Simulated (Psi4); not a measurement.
# SnH2 (SMILES [H][Sn][H]), run twice

Aim: a single-point energy of SnH2 at CCSD(T)/def2-TZVPP (core potential).

The results are computed with Psi4 1.11.

3 further runs of the same task are left out: 1 that didn't finish, 2 set aside as unsound or not needed.

**1. The molecule**

SnH2: 3 atoms, total charge 0, spin state singlet. As SMILES, `[H][Sn][H]`. Geometry: a GFN2-xTB relaxation, a rough one for these elements and not checked as a minimum.

Bond lengths: Sn1–H2 1.800 Å, Sn1–H3 1.800 Å. Angles: H2–Sn1–H3 87.0°.

**2. Try one**

The input, h2sn.xyz:

```xyz
3
H2Sn
Sn     0.005160    -0.008860    -0.870070
H      1.236480    -0.017770     0.442810
H     -1.241640     0.026630     0.427260
```

The input, h2sn.py:

```python
import psi4

psi4.set_memory(1600000000)
psi4.set_num_threads(1)
psi4.core.set_output_file('h2sn.out', False)

with open('h2sn.xyz') as f:
    atoms = ''.join(f.readlines()[2:])
geom = psi4.geometry('0 2\n' + atoms + 'no_reorient\nno_com')

options = {'basis': 'def2-TZVPP', 'scf_type': 'pk', 'num_frozen_docc': 4}
psi4.set_options(options)

energy_value = psi4.energy('ccsd(t)')
print('E =', round(energy_value, 9))
```

Run with:

```
$ python h2sn.py
```

stdout:

```text
qcelemental.exceptions.ValidationError: Inconsistent or unspecified chg/mult: sys chg: None, frag chg: [0.0], sys mult: None, frag mult: [2]
```

Run time: 0.68 s. Hardware: 1 thread of Intel Xeon 6975P-C (Granite Rapids), shared host; peak memory 0.13 GiB.

**3. What went wrong**

The input was rejected.

The telling line is `qcelemental.exceptions.ValidationError: Inconsistent or unspecified chg/mult: sys chg: None, frag chg: [0.0], sys mult: None, frag mult: [2]`. What is wrong: the spin state typed doesn't suit the molecule. To mend it: multiplicity 1 in place of 2.

**4. Try two**

h2sn.xyz is that of step 2.

The input, calc.py:

```python
import psi4

psi4.set_memory('1600 MB')
psi4.set_num_threads(1)
psi4.set_output_file('psi4.out', False)

with open('h2sn.xyz') as f:
    atoms = ''.join(f.readlines()[2:])
geom = psi4.geometry('0 1\n' + atoms + 'no_reorient\nno_com')

options = {'basis': 'def2-TZVPP', 'scf_type': 'pk', 'num_frozen_docc': 4}
psi4.set_options(options)

E, wfn = psi4.energy("ccsd(t)", molecule=geom, return_wfn=True)
print('E =', round(E, 9))
for k, v in sorted(psi4.core.scalar_variables().items()):
    print(f'{k:45s} {v:18.10f}')
```

Run with:

```
$ python calc.py
```

psi4.out:

```text
[...]
    !!!  WARNING: ECP capability is in beta. Please check occupations closely.  !!!
[...]
  Running in c1 symmetry.
[...]
  Nuclear repulsion =   13.150224996113383
[...]
  Multiplicity = 1
[...]
  Nalpha       = 12
  Nbeta        = 12
[...]
    Number of basis functions: 78
[...]
 WARNING: Atomic UHF is not converging! Try casting from a smaller basis or call Rob at CCMST.
   -------------------------
[...]
   @RHF iter   1:  -214.41829634358072   -1.56906e+00   4.77264e-03 ADIIS/DIIS
[...]
   @RHF iter   9:  -214.47456838583125   -4.40536e-11   8.34623e-09 DIIS
[...]
    Orbital Energies [Eh]
    ---------------------
    Doubly Occupied:
       1A     -5.861099     2A     -4.055666     3A     -4.045726
       4A     -4.042141     5A     -1.322146     6A     -1.317877
       7A     -1.313825     8A     -1.307846     9A     -1.302264
      10A     -0.609860    11A     -0.400301    12A     -0.324702
[...]
  @RHF Final Energy:  -214.47456838583125
   => Energetics <=
    Nuclear Repulsion Energy =             13.1502249961133835
    One-Electron Energy =                -403.4426795979193230
    Two-Electron Energy =                 175.8178862159747098
    Total Energy =                       -214.4745683858312475
[...]
 Multipole Moments:
 ------------------------------------------------------------------------------------
     Multipole            Electronic (a.u.)      Nuclear  (a.u.)        Total (a.u.)
 ------------------------------------------------------------------------------------
 L = 1.  Multiply by 2.5417464519 to convert [e a0] to [Debye]
 Dipole X            :         -0.2029453            0.2047707            0.0018254
 Dipole Y            :          0.3480012           -0.3516024           -0.0036013
 Dipole Z            :         34.1740372          -34.5280742           -0.3540370
 Magnitude           :                                                    0.3540600
[...]
      * MP2 total energy                      = -214.791904169981535
[...]
      * CCSD total energy                     = -214.800966709481969
[...]
      * CCSD(T) total energy                  = -214.809157024108572
```

On the terminal:

```text
E = -214.809157024
(T) CORRECTION ENERGY                              -0.0081903146
CC D1 DIAGNOSTIC                                    0.0441400622
CC D2 DIAGNOSTIC                                    0.1917155738
CC NEW D1 DIAGNOSTIC                                0.0441400622
CC T1 DIAGNOSTIC                                    0.0151856066
CCSD CORRELATION ENERGY                            -0.3263983236
CCSD DOUBLES ENERGY                                -0.3263983236
CCSD ITERATIONS                                    13.0000000000
CCSD OPPOSITE-SPIN CORRELATION ENERGY              -0.2360817151
CCSD SAME-SPIN CORRELATION ENERGY                  -0.0903166085
CCSD SINGLES ENERGY                                 0.0000000000
CCSD TOTAL ENERGY                                -214.8009667095
CCSD(T) CORRELATION ENERGY                         -0.3345886383
CCSD(T) TOTAL ENERGY                             -214.8091570241
CURRENT CORRELATION ENERGY                         -0.3345886383
CURRENT ENERGY                                   -214.8091570241
CURRENT REFERENCE ENERGY                         -214.4745683858
DD SOLVATION ENERGY                                 0.0000000000
HF KINETIC ENERGY                                  83.7041392971
HF POTENTIAL ENERGY                              -298.1787076829
HF TOTAL ENERGY                                  -214.4745683858
HF VIRIAL RATIO                                     3.5622934563
MP2 CORRELATION ENERGY                             -0.3173357841
MP2 DOUBLES ENERGY                                 -0.3173357841
MP2 OPPOSITE-SPIN CORRELATION ENERGY               -0.2200567252
MP2 SAME-SPIN CORRELATION ENERGY                   -0.0972790590
MP2 SINGLES ENERGY                                 -0.0000000000
MP2 TOTAL ENERGY                                 -214.7919041700
NUCLEAR REPULSION ENERGY                           13.1502249961
ONE-ELECTRON ENERGY                              -403.4426795979
PCM POLARIZATION ENERGY                             0.0000000000
PE ENERGY                                           0.0000000000
SCF ITERATION ENERGY                             -214.4745683858
SCF ITERATIONS                                      9.0000000000
SCF TOTAL ENERGY                                 -214.4745683858
TWO-ELECTRON ENERGY                               175.8178862160
```

Run time: 9.6 s. Hardware: 1 thread of Intel Xeon 6975P-C (Granite Rapids), shared host; peak memory 0.51 GiB.

**5. Summary of results**

Level: CCSD(T)/def2-TZVPP (core potential).

```
                                   quantity          value
                               total energy  -214.80916 Eh
        HOMO energy (Hartree–Fock orbitals)       -8.84 eV
        LUMO energy (Hartree–Fock orbitals)       -0.25 eV
      HOMO–LUMO gap (Hartree–Fock orbitals)        8.59 eV
correlation energy (4 core orbitals frozen)     -334.6 mEh
                             (T) correction      -8.19 mEh
                              T1 diagnostic          0.015
```

In words: The triples make up 2.4 % of the correlation energy.
